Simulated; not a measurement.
# Be3Ir: the cost of one run

Method: DFT PBEsol, scalar-relativistic, plane waves, PAW.

## 1. The structure to begin with

Symmetry: I4/mmm, No. 139, tetragonal system. Conventional cell: a = 3.263 Å, b = 3.263 Å, c = 7.251 Å, α = 90.00°, β = 90.00°, γ = 90.00°. Be (site symmetry -4m2) is surrounded by 8 Be at 2.31 to 2.44 Å and 4 Ir at 2.44 Å. Around Be (site symmetry 4/mmm) lie 4 Ir at 2.31 Å and 8 Be at 2.44 Å. Around Ir (site symmetry 4/mmm) lie 12 Be at 2.31 to 2.44 Å.

Structure file:

```xyz
4
Lattice="-1.6316 1.6316 3.6256 1.6316 -1.6316 3.6256 1.6316 1.6316 -3.6256" Properties=species:S:1:pos:R:3 pbc="T T T"
Be    0.0000    1.6316    1.8128
Be    1.6316    0.0000    1.8128
Be    0.0000    0.0000    3.6256
Ir    0.0000    0.0000    0.0000
```

The structure comes from the Materials Project (structure only).

## 2. Another functional, on a distorted cell: PBE

What differs from the listed cell: strain xx, yy, zz, yz, xz, xy = -1.7, -1.7, -1.7, +0.0, +0.0, +0.0 %.

The input, input.yaml:

```yaml
crystal:
  lattice:
    - [-1.604033874, 1.604033874, 3.5643001183]
    - [1.604033874, -1.604033874, 3.5643001183]
    - [1.604033874, 1.604033874, -3.5643001183]
  atoms:
    - { symbol: Be, position: [0.75, 0.25, 0.5] }
    - { symbol: Be, position: [0.25, 0.75, 0.5] }
    - { symbol: Be, position: [0.5, 0.5, 0.0] }
    - { symbol: Ir, position: [0.0, 0.0, 0.0] }
basis:
  ecutwfc: 420
kpoints:
  mp_grid: { grid: [18, 18, 18] }
hamiltonian:
  xc: pbe
scf:
  occupations: { method: gaussian, width: 0.1 }
output:
  forces: true
  stress: true
  eigenvalues: true
```

Launch:

```console
$ dft run input.yaml --threads 1 --pin off --max-ram 1331MiB --backend cpu --events-out ev --progress --plain --runs-dir out
```

What time and memory should one allow on 1 thread of an x86-64 CPU, shared host?

About 12 s, with a peak of 0.63 GiB.
